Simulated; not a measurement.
# NbSiGe: the cost of one run

Program: an electronic-structure code. Level of theory: DFT r2SCAN, scalar-relativistic, plane waves, PAW. These are calculated values, not measurements.

1 further run of the same task is left out (set aside as unsound or not needed). Runs told in other sessions of the task aren't counted.

**1. Starting point**

Symmetry: P4/nmm, No. 129, tetragonal system. The conventional cell has a = 3.504 Å, b = 3.504 Å, c = 7.917 Å, α = 90.00°, β = 90.00°, γ = 90.00°. Nb (site symmetry 4mm) is surrounded by 4 Si at 2.67 Å and 5 As at 2.69 to 2.84 Å. Si (site symmetry -4m2) has 4 Si at 2.48 Å and 4 Nb at 2.67 Å in its first shell of neighbours. As (site symmetry 4mm) is surrounded by 5 Nb at 2.69 to 2.84 Å.

As a file:

```
Nb Si As
1.0
     3.50421    0.00000    0.00000
     0.00000    3.50421    0.00000
     0.00000    0.00000    7.91673
Nb Si As
2 2 2
Direct
  0.50000 0.00000 0.25435
  0.00000 0.50000 0.74565
  0.00000 0.00000 0.00000
  0.50000 0.50000 0.00000
  0.50000 0.00000 0.61310
  0.00000 0.50000 0.38690
```

It is the result of an earlier relaxation at this level (volume 16.20 Å³/atom; gap on the mesh: none (metal)).

**2. As → Ge: the starting cell**

The start of NbSiGe: fractional positions of relaxed NbSiAs, cell scaled by 1.002, a guess from tabulated radii.

**3. Probe: one point at the start (NbSiGe)**

input.yaml

```yaml
crystal:
  lattice:
    - [3.510187294, 0.0, 0.0]
    - [0.0, 3.510187294, 0.0]
    - [0.0, 0.0, 7.9302319184]
  atoms:
    - { symbol: Nb, position: [0.5, 0.0, 0.2543494417] }
    - { symbol: Nb, position: [0.0, 0.5, 0.7456505583] }
    - { symbol: Si, position: [0.0, 0.0, 0.0] }
    - { symbol: Si, position: [0.5, 0.5, 0.0] }
    - { symbol: Ge, position: [0.5, 0.0, 0.6130969085] }
    - { symbol: Ge, position: [0.0, 0.5, 0.3869030915] }
basis:
  ecutwfc: 500
kpoints:
  mp_grid: { grid: [6, 6, 2] }
hamiltonian:
  xc: r2scan
scf:
  occupations: { method: gaussian, width: 0.1 }
output:
  forces: true
  stress: true
  eigenvalues: true
```

On the command line:

```sh
> dft run input.yaml --threads 1 --pin off --max-ram 2560MiB --backend cpu --events-out ev --progress --plain --runs-dir out
```

What time and memory should one allow on 1 thread of Arm Neoverse V2, shared host?

About 9.8 s, with a peak of 0.58 GiB.
